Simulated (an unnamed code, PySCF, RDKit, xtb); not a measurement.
# Si2HOF: from the formula to a structure, part 2 of 2

Only the formula Si2HOF is given. Aim: find the structure of lowest free energy at 298.15 K, then its properties.

xtb, the unnamed code and PySCF; isolated molecules.

## (12) Density, orbitals and dipole (PBE0/def2-TZVPD)

The input, input.yaml:

```yaml
crystal:
  periodic: [false, false, false]
  atoms:
    - {symbol: F, position_ang: [-0.128699, -2.700335, -0.083186]}
    - {symbol: O, position_ang: [0.203183, -0.209934, -0.404678]}
    - {symbol: Si, position_ang: [0.330183, -1.386693, 0.756143]}
    - {symbol: Si, position_ang: [0.227634, 0.962125, -1.596752]}
    - {symbol: H, position_ang: [-1.223141, 1.444927, -1.398068]}
basis:
  gaussian:
    orbitals: def2-TZVPD
hamiltonian:
  xc: pbe0
output: {forces: true, orbitals: {seedname: orbitals}}
```

On the command line:

```bash
$ dft run input.yaml --threads 1 --pin off --max-ram 2610MiB --events-out events.jsonl --progress --plain --runs-dir runs
```

The log of the run (excerpt; [...] marks lines left out):

```text
Warning: RAYON_NUM_THREADS=1 ignored (pool sized by the plan → 1); use --threads N
Functional definition: PBE0
  name "PBE0"
[...]
1024 factors; their error is unknown
[...]
mean field -20528.13696847 eV, -754.3951191203 hartree, gradient 9.8e-6 eV, S^2 0.000000; 0 other end points of the search recorded, 0 dependent functions left out
[...]
reference -20528.13700431 eV, -754.3951204372 hartree; 23, 23 occupied and 152, 152 virtual orbitals, 1024 factors
Total energy: -20528.13700431 eV, -754.3951204372 hartree
Atom 0 at    -0.128699    -2.700335    -0.083186 Å, force     0.109000     0.338958     0.183915 eV/Å
Atom 1 at     0.203183    -0.209934    -0.404678 Å, force     0.006321    -0.111702     0.097992 eV/Å
Atom 2 at     0.330183    -1.386693     0.756143 Å, force    -0.145509     0.179057    -0.670035 eV/Å
Atom 3 at     0.227634     0.962125    -1.596752 Å, force    -0.028714    -0.362694     0.373303 eV/Å
Atom 4 at    -1.223141     1.444927    -1.398068 Å, force     0.058901    -0.043619     0.014825 eV/Å
Dipole moment:     0.012582     0.222300     0.058141 e Å
```

Wall time 6 s (1 thread of Intel Xeon at 2.70GHz, shared host); peak memory 0.36 GiB.

## (13) Frequencies after a tight-binding relaxation (GFN2-xTB)

The input, start.xyz:

```xyz
5
c281
F     -0.128699    -2.700335    -0.083186
O      0.203183    -0.209934    -0.404678
Si     0.330183    -1.386693     0.756143
Si     0.227634     0.962125    -1.596752
H     -1.223141     1.444927    -1.398068
```

On the command line:

```bash
$ xtb start.xyz --gfn 2 --ohess tight
```

The log of the run (excerpt; [...] marks lines left out):

```text
* xtb version 6.7.1
[...]
          :  # basis functions                  29          :
[...]
          :  # electrons                        22          :
[...]
          :  Hamiltonian                  GFN2-xTB          :
[...]
          :  net charge                          0          :
          :  unpaired electrons                  0          :
[...]
   *** convergence criteria satisfied after 14 iterations ***
[...]
   *** GEOMETRY OPTIMIZATION CONVERGED AFTER 14 ITERATIONS ***
[...]
   *** convergence criteria satisfied after 3 iterations ***
[...]
         ::                     SUMMARY                     ::
         :::::::::::::::::::::::::::::::::::::::::::::::::::::
         :: total energy             -12.835393039467 Eh    ::
         :: gradient norm              0.000189349073 Eh/a0 ::
         :: HOMO-LUMO gap              2.621102253222 eV    ::
         ::.................................................::
         :: SCC energy               -12.878879320762 Eh    ::
         :: -> isotropic ES            0.043107825130 Eh    ::
         :: -> anisotropic ES         -0.005810851282 Eh    ::
         :: -> anisotropic XC         -0.015032644716 Eh    ::
         :: -> dispersion             -0.003408515754 Eh    ::
         :: repulsion energy           0.043486281295 Eh    ::
         :: add. restraining           0.000000000000 Eh    ::
         :: total charge              -0.000000000000 e     ::
         :::::::::::::::::::::::::::::::::::::::::::::::::::::
[...]
        11        2.0000           -0.3233560              -8.7990 (HOMO)
        12                         -0.2270323              -6.1779 (LUMO)
[...]
     #   Z          covCN         q      C6AA      α(0)
     1   9 F        0.704    -0.318    12.544     4.182
     2   8 O        1.540    -0.443    21.779     6.296
     3  14 Si       1.533     0.484   184.621    28.958
     4  14 Si       1.736     0.392   184.903    28.902
     5   1 H        0.909    -0.114     6.099     3.863
[...]
          | TOTAL ENERGY              -12.835393039467 Eh   |
          | TOTAL ENTHALPY            -12.815541611375 Eh   |
          | TOTAL FREE ENERGY         -12.851902366256 Eh   |
          | GRADIENT NORM               0.000189334342 Eh/α |
[...]
```

## (14) Electronic excitations (TD-PBE0/def2-SVPD)

An in-house driver calls PySCF's response routines at TD-PBE0/def2-SVPD; it has no typed input.

The log of the run:

```text
coarse grid: 6040 points
cycle   1  E = -753.7477378179  dE =  2.401e-01  |g| = 8.356e-01  |ddm| = 2.604e+00
cycle   2  E = -753.2856922121  dE =  4.620e-01  |g| = 1.717e+00  |ddm| = 1.790e+00
cycle   3  E = -753.8765083709  dE = -5.908e-01  |g| = 1.724e-01  |ddm| = 1.192e+00
cycle   4  E = -753.8809759237  dE = -4.468e-03  |g| = 1.009e-01  |ddm| = 2.063e-01
cycle   5  E = -753.8827028751  dE = -1.727e-03  |g| = 8.550e-03  |ddm| = 7.077e-02
cycle   6  E = -753.8827270141  dE = -2.414e-05  |g| = 1.010e-03  |ddm| = 1.814e-02
cycle   7  E = -753.8827273916  dE = -3.775e-07  |g| = 3.796e-04  |ddm| = 3.037e-03
final grid: 52040 points
cycle   8  E = -753.9816063698  dE =  4.708e-07  |g| = 6.646e-03  |ddm| = 2.088e-02
cycle   9  E = -753.9815822079  dE =  2.416e-05  |g| = 1.293e-02  |ddm| = 1.186e-02
cycle  10  E = -753.9816147380  dE = -3.253e-05  |g| = 3.491e-04  |ddm| = 8.242e-03
cycle  11  E = -753.9816147616  dE = -2.359e-08  |g| = 1.244e-04  |ddm| = 3.883e-04
cycle  12  E = -753.9816147642  dE = -2.672e-09  |g| = 1.917e-05  |ddm| = 1.347e-04
cycle  13  E = -753.9816147643  dE = -1.041e-10  |g| = 5.274e-06  |ddm| = 3.667e-05
converged SCF energy = -753.9816147643

Static polarisability (au): isotropic 65.510, principal 53.488 58.618 84.424

Singlet excitations
state   eV       nm        f      main configurations
  1   2.9233    424.1   0.01897   H->L 0.98
  2   4.0284    307.8   0.05336   H->L+1 0.98
  3   4.4153    280.8   0.03248   H-1->L 0.97
  4   5.3700    230.9   0.12218   H-1->L+1 0.96
  5   5.5619    222.9   0.09207   H->L+2 0.95
  6   6.4166    193.2   0.03193   H->L+3 0.96
  7   6.4986    190.8   0.12432   H->L+4 0.95
  8   6.9486    178.4   0.02817   H-2->L 0.42, H-1->L+2 0.40, H-3->L 0.10

Triplet excitations (Tamm-Dancoff, eV): 1.5955 2.9810 3.7601
```

The roots found:

| excited state | energy (eV) | strength |
| --- | --- | --- |
| 1 | 2.923 | 0.0190 |
| 2 | 4.028 | 0.0534 |
| 3 | 4.415 | 0.0325 |
| 4 | 5.370 | 0.1222 |
| 5 | 5.562 | 0.0921 |
| 6 | 6.417 | 0.0319 |
| 7 | 6.499 | 0.1243 |
| 8 | 6.949 | 0.0282 |

## (15) NMR shieldings (GIAO PBE0/pcSseg-1)

An in-house driver calls PySCF's response routines at GIAO PBE0/pcSseg-1; it has no typed input.

The log of the run:

```text
coarse grid: 6040 points
cycle   1  E = -754.0690769437  dE =  2.666e-01  |g| = 9.064e-01  |ddm| = 2.210e+00
cycle   2  E = -753.5933539140  dE =  4.757e-01  |g| = 1.793e+00  |ddm| = 1.400e+00
cycle   3  E = -754.2052997833  dE = -6.119e-01  |g| = 2.134e-01  |ddm| = 1.013e+00
cycle   4  E = -754.2125589976  dE = -7.259e-03  |g| = 9.998e-02  |ddm| = 1.770e-01
cycle   5  E = -754.2140284538  dE = -1.469e-03  |g| = 9.459e-03  |ddm| = 4.880e-02
cycle   6  E = -754.2140514703  dE = -2.302e-05  |g| = 1.358e-03  |ddm| = 1.608e-02
cycle   7  E = -754.2140519460  dE = -4.756e-07  |g| = 3.186e-04  |ddm| = 2.561e-03
final grid: 52040 points
cycle   8  E = -754.2513671825  dE = -1.492e-06  |g| = 7.375e-03  |ddm| = 7.061e-03
cycle   9  E = -754.2513418796  dE =  2.530e-05  |g| = 1.385e-02  |ddm| = 1.018e-02
cycle  10  E = -754.2513761769  dE = -3.430e-05  |g| = 5.021e-04  |ddm| = 7.172e-03
cycle  11  E = -754.2513762172  dE = -4.031e-08  |g| = 1.797e-04  |ddm| = 4.140e-04
cycle  12  E = -754.2513762219  dE = -4.663e-09  |g| = 2.887e-05  |ddm| = 9.412e-05
cycle  13  E = -754.2513762220  dE = -1.287e-10  |g| = 3.597e-06  |ddm| = 2.141e-05
converged SCF energy = -754.2513762220

GIAO shielding tensors (ppm)
atom      isotropic    diamagn.    paramagn.     s11        s22        s33       span
  0 F      133.615     472.876    -339.261   -115.174    176.533    339.487    454.661
  1 O      -96.019     398.070    -494.089   -283.414    -78.601     73.959    357.374
  2 Si     310.536     875.954    -565.418    104.661    349.263    477.684    373.023
  3 Si     -98.156     875.382    -973.538   -913.074    232.914    385.693   1298.767
  4 H       21.737      28.774      -7.037     16.779     20.155     28.277     11.498
```

Isotropic shieldings (absolute, not shifts):

| atoms | shielding (ppm) |
| --- | --- |
| F1 | 133.6 |
| O2 | -96.0 |
| Si3 | 310.5 |
| Si4 | -98.2 |
| H5 | 21.74 |

## (16) The cation at the same geometry (PBE0/def2-TZVPD)

input.yaml: that of step 12 with these lines changed.

```diff
@@ -11,4 +11,7 @@
     orbitals: def2-TZVPD
+magnetization:
+  spin_polarized: true
+  initial_magnetization: 1
+total_charge: 1
 hamiltonian:
-  xc: pbe0
-output: {forces: true, orbitals: {seedname: orbitals}}
+  xc: {name: PBE0}
```

On the command line:

```bash
$ dft run input.yaml --threads 1 --pin off --max-ram 2610MiB --events-out events.jsonl --progress --plain --runs-dir runs
```

The log of the run:

```text
Warning: RAYON_NUM_THREADS=1 ignored (pool sized by the plan → 1); use --threads N
[... 2 set-up lines as earlier in the session ...]
  parameter a = 0.25
  parameter kappa = 0.804
  parameter beta = 0.06672455060314922
  exchange = (1 - a)*pbe_x(kappa = kappa, mu = beta*pi^2/3) + a*exact_x
  correlation = pbe_c(beta = beta)
1024 factors; their error is unknown
mean field evaluation 1: about -20499.1899 eV, gradient 7.8e1 eV
mean field evaluation 2: about -20316.1899 eV, gradient 1.9e2 eV
mean field evaluation 4: about -20514.6282 eV, gradient 2.5e1 eV
mean field evaluation 8: about -20519.2156 eV, gradient 2.9e-1 eV
mean field evaluation 16: about -20519.2444 eV, gradient 6.6e-3 eV
mean field -20519.24443000 eV, -754.0683243592 hartree, gradient 4.0e-5 eV, S^2 0.763786; 2 other end points of the search recorded, 0 dependent functions left out
reference -20519.24446583 eV, -754.0683256757 hartree; 23, 22 occupied and 152, 153 virtual orbitals, 1024 factors
Total energy: -20519.24446583 eV, -754.0683256757 hartree
```

Run time: 13 s. Hardware: 1 thread of Intel Xeon at 2.70GHz, shared host; peak memory 0.44 GiB.

Difference from the parent: 8.89 eV.

## (17) The anion at the same geometry (PBE0/def2-TZVPD)

input.yaml: that of step 16 with these lines changed.

```diff
@@ -9,9 +9,6 @@
 basis:
-  gaussian:
-    orbitals: def2-TZVPD
-magnetization:
-  spin_polarized: true
-  initial_magnetization: 1
-total_charge: 1
-hamiltonian:
-  xc: {name: PBE0}
+  gaussian: {orbitals: def2-TZVPD}
+total_charge: -1
+magnetization: {spin_polarized: true, initial_magnetization: 1}
+hamiltonian: {xc: pbe0}
+scf: {lower_state_search: off}
```

On the command line:

```bash
$ dft run input.yaml --threads 1 --pin off --max-ram 2610MiB --events-out events.jsonl --progress --plain --runs-dir runs
```

The log of the run (excerpt; [...] marks lines left out):

```text
Warning: RAYON_NUM_THREADS=1 ignored (pool sized by the plan → 1); use --threads N
[... 2 set-up lines as earlier in the session ...]
[...]
1024 factors; their error is unknown
[...]
mean field -20528.91259420 eV, -754.4236228400 hartree, gradient 6.1e-6 eV, S^2 0.760560; 0 other end points of the search recorded, 0 dependent functions left out
reference -20528.91262901 eV, -754.4236241192 hartree; 24, 23 occupied and 151, 152 virtual orbitals, 1024 factors
Total energy: -20528.91262901 eV, -754.4236241192 hartree
Checks for a lower state left out: stability, starts, cluster_reference, orbital_swaps, neighbouring_geometries, increment
```

Wall time 9.3 s (1 thread of Intel Xeon at 2.70GHz, shared host); peak memory 0.43 GiB.

Parent less the species with the added electron: 0.78 eV.

## (18) The triplet at the same geometry (PBE0/def2-TZVPD)

input.yaml: that of step 17 with these lines changed.

```diff
@@ -9,6 +9,8 @@
 basis:
-  gaussian: {orbitals: def2-TZVPD}
-total_charge: -1
-magnetization: {spin_polarized: true, initial_magnetization: 1}
-hamiltonian: {xc: pbe0}
-scf: {lower_state_search: off}
+  gaussian:
+    orbitals: def2-TZVPD
+hamiltonian:
+  xc: {name: PBE0}
+magnetization:
+  spin_polarized: true
+  initial_magnetization: 2
```

On the command line:

```bash
$ dft run input.yaml --threads 1 --pin off --max-ram 2610MiB --events-out events.jsonl --progress --plain --runs-dir runs
```

The log of the run (excerpt; [...] marks lines left out):

```text
Warning: RAYON_NUM_THREADS=1 ignored (pool sized by the plan → 1); use --threads N
[... 7 set-up lines as earlier in the session ...]
1024 factors; their error is unknown
mean field evaluation 1: about -20519.5149 eV, gradient 4.6e1 eV
mean field evaluation 2: about -20488.1120 eV, gradient 9.8e1 eV
mean field evaluation 4: about -20526.2294 eV, gradient 9.2e0 eV
mean field evaluation 8: about -20526.4695 eV, gradient 8.0e-2 eV
mean field evaluation 16: about -20526.4967 eV, gradient 6.1e-4 eV
mean field -20526.49666669 eV, -754.3348391418 hartree, gradient 3.4e-5 eV, S^2 2.004294; 2 other end points of the search recorded, 0 dependent functions left out
reference -20526.49670379 eV, -754.3348405053 hartree; 24, 22 occupied and 151, 153 virtual orbitals, 1024 factors
Total energy: -20526.49670379 eV, -754.3348405053 hartree
```

It took 12 s on 1 thread of Intel Xeon at 2.70GHz, shared host; peak memory 0.44 GiB.

It lies 1.64 eV above the singlet.

## (19) Stability of the closed-shell solution (PBE0/def2-SVP)

The input, calc.py:

```python
from pyscf import gto, dft

mol = gto.Mole()
mol.atom = [
    ('F', (-0.128699, -2.700335, -0.083186)),
    ('O', (0.203183, -0.209934, -0.404678)),
    ('Si', (0.330183, -1.386693, 0.756143)),
    ('Si', (0.227634, 0.962125, -1.596752)),
    ('H', (-1.223141, 1.444927, -1.398068)),
]
mol.basis = 'def2-svp'
mol.verbose = 3
mol.max_memory = 1860
mol.spin = 0
mol.build()

mf = dft.RKS(mol)
mf.xc = 'pbe0'
mf = mf.density_fit(auxbasis='def2-universal-jkfit')
mf.max_cycle = 100
mf.grids.level = 3
mf.kernel()
if not mf.converged:
    mf = mf.newton().run(mf.mo_coeff, mf.mo_occ)

e_final = mf.e_tot
print('E = %.10f Eh' % e_final)
mo_i, mo_e, stable_i, stable_e = mf.stability(internal=True, external=True, return_status=True)
print('stable: internal', stable_i, 'external', stable_e)
```

On the command line:

```bash
$ OMP_NUM_THREADS=1 python calc.py
```

The log of the run:

```text
converged SCF energy = -753.962505484976
E = -753.9625054850 Eh
<class 'pyscf.df.df_jk.DFRKS'> wavefunction is stable in the internal stability analysis
<class 'pyscf.df.df_jk.DFRKS'> wavefunction is stable in the real -> complex stability analysis
<class 'pyscf.df.df_jk.DFRKS'> wavefunction is stable in the RHF/RKS -> UHF/UKS stability analysis
stable: internal True external True
```

## (20) Summary of results

This closing draws on all 2 parts.

```
                                               quantity                                                                     value
                                 lowest structure found                                            [F][Si][O][SiH] ‡, singlet, C1
                                          next finalist                    [F][Si]1[O][SiH]1 ‡, singlet, 2.6 kcal/mol higher in G
              share at equilibrium, among the finalists                                                                    98.8 %
                                                 funnel  24 starts, 16 minima at GFN2-xTB, 13 screening runs, 4 relaxed, 3 ranked
harmonic wavenumbers, lowest and highest (B3LYP/6-31G*)                                                          81 and 1978 cm⁻¹
                    rotational constants, same geometry                                             0.5926, 0.07199, 0.06533 cm⁻¹
                        dipole moment (PBE0/def2-TZVPD)                                                                    1.11 D
                          HOMO energy (PBE0/def2-TZVPD)                                                                  -6.78 eV
                          LUMO energy (PBE0/def2-TZVPD)                                                                  -2.53 eV
                        HOMO–LUMO gap (PBE0/def2-TZVPD)                                                                   4.24 eV
                  lowest excitation (TD-PBE0/def2-SVPD)                                                       2.92 eV (f = 0.019)
           strongest of the states computed, same level                                                       6.50 eV (f = 0.124)
    lowest triplet excitation, same level, Tamm-Dancoff                                                                   1.60 eV
                             vertical ionisation energy                                                                   8.89 eV
                             vertical electron affinity                                                                   0.78 eV
                          vertical triplet less singlet                                                                  +1.64 eV
```

**Reading.** The lowest structure found is `[F][Si][O][SiH]` ‡. The margin, 2.6 kcal/mol, is modest. B3LYP/6-31G*, HF/def2-TZVPP and MP2/def2-TZVPP already put its bonding pattern lowest among the structures in one piece. Lowest found is not proven lowest: the search is finite, and each finalist counts with one conformer. The lowest isomer need not be the one that is made and kept in a bottle, which depends on barriers.

‡ marks the bonded skeleton alone, with all bonds drawn single: no Lewis structure was assigned that passes a check against the bond lengths.
